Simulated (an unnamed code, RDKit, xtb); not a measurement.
# C3H9FOSi2: ranking a sample of isomers, part 2 of 2

A sample of isomers of C3H9FOSi2 is drawn. Aim: find which of them has the lowest free energy at 298.15 K, then its properties. The sample is small against all isomers, and the most stable one of this formula need not be in it.

xtb, the unnamed code and PySCF; isolated molecules.

### 10 c618a at MP2/def2-TZVPP

The input, input.yaml:

```yaml
crystal:
  periodic: [false, false, false]
  atoms:
    - {symbol: C, position_ang: [-1.795649, -2.080635, -0.033636]}
    - {symbol: C, position_ang: [-0.720457, -1.919803, -1.128788]}
    - {symbol: C, position_ang: [0.247681, -0.750506, -0.858200]}
    - {symbol: F, position_ang: [-0.721310, -4.119127, 1.610065]}
    - {symbol: O, position_ang: [0.320210, -1.684913, 1.851465]}
    - {symbol: Si, position_ang: [-1.083605, -2.532449, 1.634408]}
    - {symbol: Si, position_ang: [1.310197, -1.005764, 0.677504]}
    - {symbol: H, position_ang: [-1.983715, -2.311186, 2.791213]}
    - {symbol: H, position_ang: [-2.371106, -1.140299, 0.064567]}
    - {symbol: H, position_ang: [-2.528645, -2.854177, -0.324648]}
    - {symbol: H, position_ang: [-1.214921, -1.768700, -2.104484]}
    - {symbol: H, position_ang: [-0.151692, -2.863926, -1.228684]}
    - {symbol: H, position_ang: [0.911741, -0.592920, -1.727205]}
    - {symbol: H, position_ang: [-0.329042, 0.186903, -0.745642]}
    - {symbol: H, position_ang: [1.861340, 0.278061, 1.196749]}
    - {symbol: H, position_ang: [2.435577, -1.945155, 0.388994]}
basis:
  gaussian: {orbitals: def2-TZVPP}
magnetization: {spin_polarized: false, initial_magnetization: 0}
correlation: {method: mp2, frozen_orbitals: {O: 1, Si: 5, F: 1, C: 1, H: 0}}
```

Launch:

```bash
dft run input.yaml --threads 4 --pin off --max-ram 7830MiB --events-out events.jsonl --progress --plain --runs-dir runs
```

What it wrote:

```text
Warning: RAYON_NUM_THREADS=4 ignored (pool sized by the plan → 4); use --threads N
Functional definition: HF
  name "HF"
  exchange = exact_x
  correlation = 0
2145 factors; integrals over basis functions are off by at most 1.1e-3 eV
mean field evaluation 1: about -23703.9825 eV, gradient 5.3e1 eV
mean field evaluation 2: about -23704.3577 eV, gradient 5.3e1 eV
mean field evaluation 4: about -23710.4892 eV, gradient 5.2e0 eV
mean field evaluation 8: about -23710.5923 eV, gradient 3.6e-1 eV
mean field -23710.59277658 eV, -871.3482129221 hartree, gradient 3.6e-6 eV, S^2 0.000000; 0 other end points of the search recorded, 0 dependent functions left out
15 core orbitals not correlated: weight in the atoms' cores, before any rotation towards them, 1.000 or more for the frozen orbitals, at most 0.000 for the correlated occupied ones
reference -23710.59277658 eV, -871.3482129221 hartree; 21, 21 occupied and 329, 329 virtual orbitals, 2145 factors
second order -33.64563517 eV of doubles, -0.00000000 eV of singles
Total energy: -23744.23841174 eV, -872.5846672087 hartree
```

Wall time 11 s (4 threads of Arm Neoverse V2, shared host); peak memory 1.4 GiB.

### 11 c822c at CCSD(T)/def2-SVP

The input, input.yaml:

```yaml
crystal:
  periodic: [false, false, false]
  atoms:
    - {symbol: C, position_ang: [-0.489192, 1.593717, -1.462474]}
    - {symbol: C, position_ang: [0.065172, 0.553851, -2.105412]}
    - {symbol: C, position_ang: [2.735126, -0.997303, -1.691472]}
    - {symbol: F, position_ang: [0.200176, -2.218942, -1.563013]}
    - {symbol: O, position_ang: [0.816586, -0.568391, 0.410127]}
    - {symbol: Si, position_ang: [0.954468, -0.810997, -1.218806]}
    - {symbol: Si, position_ang: [-0.004121, -1.066032, 1.768215]}
    - {symbol: H, position_ang: [-0.440565, 1.678952, -0.369841]}
    - {symbol: H, position_ang: [-1.010811, 2.400874, -1.991020]}
    - {symbol: H, position_ang: [-0.011011, 0.522707, -3.202398]}
    - {symbol: H, position_ang: [2.841886, -1.141723, -2.778461]}
    - {symbol: H, position_ang: [3.311518, -0.102475, -1.408636]}
    - {symbol: H, position_ang: [3.182643, -1.868247, -1.186730]}
    - {symbol: H, position_ang: [0.454135, -2.422906, 2.186266]}
    - {symbol: H, position_ang: [0.284663, -0.091462, 2.857255]}
    - {symbol: H, position_ang: [-1.474848, -1.101582, 1.513201]}
basis:
  gaussian:
    orbitals: def2-SVP
correlation:
  method: ccsd_t
  frozen_orbitals: {O: 1, Si: 5, F: 1, C: 1, H: 0}
```

Launch:

```bash
dft run input.yaml --threads 4 --pin off --max-ram 7830MiB --events-out events.jsonl --progress --plain --runs-dir runs
```

What it wrote (excerpt; [...] marks lines left out):

```text
Warning: RAYON_NUM_THREADS=4 ignored (pool sized by the plan → 4); use --threads N
[... 2 set-up lines as earlier in the session ...]
[...]
1489 factors; integrals over basis functions are off by at most 1.2e-3 eV
[...]
mean field -23694.60307241 eV, -870.7606021322 hartree, gradient 1.1e-6 eV, S^2 0.000000; 0 other end points of the search recorded, 0 dependent functions left out; unrestricted orbitals would lower it
15 core orbitals not correlated: weight in the atoms' cores, before any rotation towards them, 1.000 or more for the frozen orbitals, at most 0.000 for the correlated occupied ones
reference -23694.60307241 eV, -870.7606021322 hartree; 21, 21 occupied and 115, 115 virtual orbitals, 1489 factors
second order -26.27359393 eV of doubles, -0.00000000 eV of singles
cycle   1  -27.29239506 eV  change    -1.0e0 eV  update   1.2e-1
[...]
cycle   9  -28.18846854 eV  change   -1.2e-5 eV  update   2.2e-5
perturbative correction -0.74783509 eV, -0.0274824325 hartree
Total energy: -23723.53937604 eV, -871.8239916768 hartree
```

Run time: 34 s. Hardware: 4 threads of Arm Neoverse V2, shared host; peak memory 1.3 GiB.

For c822c, c752b the log finds that unrestricted Hartree-Fock orbitals lie lower, a sign to watch the closed-shell reference there.

### 12 Free energies and the winner

Energies in kcal/mol from c618a; G adds the thermal terms to the CCSD(T)/def2-SVP + MP2/def2-TZVPP - MP2/def2-SVP energy. The columns left of the relaxed level are at the tight-binding geometries.

```csv
label,SMILES,spin,GFN2-xTB,HF/STO-3G,r2SCAN-D4/def2-SVP,"r2SCAN-D4/def2-SVP, relaxed",HF/def2-SVP,MP2/def2-SVP,CCSD(T)/def2-SVP + MP2/def2-TZVPP - MP2/def2-SVP,G,share at equilibrium,T1
c618a,F[Si@@H]1CCC[SiH2]O1,singlet,0.0,0.0,0.0,0.0,0.0,0.0,0.0,0.0,100.0 %,0.011
c822c,C=C[Si@](C)(F)O[SiH3],singlet,29.0,46.5,19.0,18.9,11.0,18.8,15.2,8.6,< 0.1 %,0.011
c752b,C=C[Si@H](C)O[SiH2]F,singlet,24.1,49.6,21.6,20.8,13.1,20.1,16.5,10.6,< 0.1 %,0.012
```

Lowest found: c618a, `F[Si@@H]1CCC[SiH2]O1`, a singlet. Bond lengths: C1–C2 1.543 Å, C2–C3 1.542 Å, C1–Si6 1.869 Å, F4–Si6 1.628 Å, O5–Si6 1.654 Å, C3–Si7 1.885 Å, O5–Si7 1.679 Å, Si6–H8 1.482 Å, C1–H9 1.107 Å, C1–H10 1.105 Å, C2–H11 1.104 Å, C2–H12 1.107 Å, C3–H13 1.105 Å, C3–H14 1.106 Å, Si7–H15 1.490 Å, Si7–H16 1.494 Å. Some angles: C1–C2–C3 113.1°, C2–C1–Si6 113.1°, C2–C3–Si7 113.2°, C1–Si6–F4 107.9°, C1–Si6–O5 108.5°, F4–Si6–O5 108.2°, Si6–O5–Si7 128.0°, C3–Si7–O5 107.0°, C1–C2–H11 109.2°, C1–C2–H12 109.5°.

```xyz
16

C    -1.7956   -2.0806   -0.0336
C    -0.7205   -1.9198   -1.1288
C     0.2477   -0.7505   -0.8582
F    -0.7213   -4.1191    1.6101
O     0.3202   -1.6849    1.8515
Si   -1.0836   -2.5324    1.6344
Si    1.3102   -1.0058    0.6775
H    -1.9837   -2.3112    2.7912
H    -2.3711   -1.1403    0.0646
H    -2.5286   -2.8542   -0.3246
H    -1.2149   -1.7687   -2.1045
H    -0.1517   -2.8639   -1.2287
H     0.9117   -0.5929   -1.7272
H    -0.3290    0.1869   -0.7456
H     1.8613    0.2781    1.1967
H     2.4356   -1.9452    0.3890
```

### 13 Results

The summary covers parts 1 to 2.

| quantity | value |
| --- | --- |
| lowest structure found | F[Si@@H]1CCC[SiH2]O1, singlet |
| next finalist | C=C[Si@](C)(F)O[SiH3], singlet, 8.6 kcal/mol higher in G |
| share at equilibrium, among the finalists | 100.0 % |
| funnel | 40 starts, 36 minima at GFN2-xTB, 7 screening runs, 3 relaxed, 3 ranked |

What this shows: The search ends on `F[Si@@H]1CCC[SiH2]O1`. Among the finalists first place is clear (8.6 kcal/mol); structures outside the list aren't covered. GFN2-xTB, HF/STO-3G, r2SCAN-D4/def2-SVP, r2SCAN-D4/def2-SVP, relaxed, HF/def2-SVP and MP2/def2-SVP already put its bonding pattern lowest among the structures in one piece. 2 minima inside the window were never screened. Lowest found is not proven lowest: the search is finite, and each finalist counts with one conformer. Only 14 drawn patterns were tried, so whole families of isomers are missing, and the result ranks this sample alone. The lowest isomer need not be the one that is made and kept in a bottle, which depends on barriers.
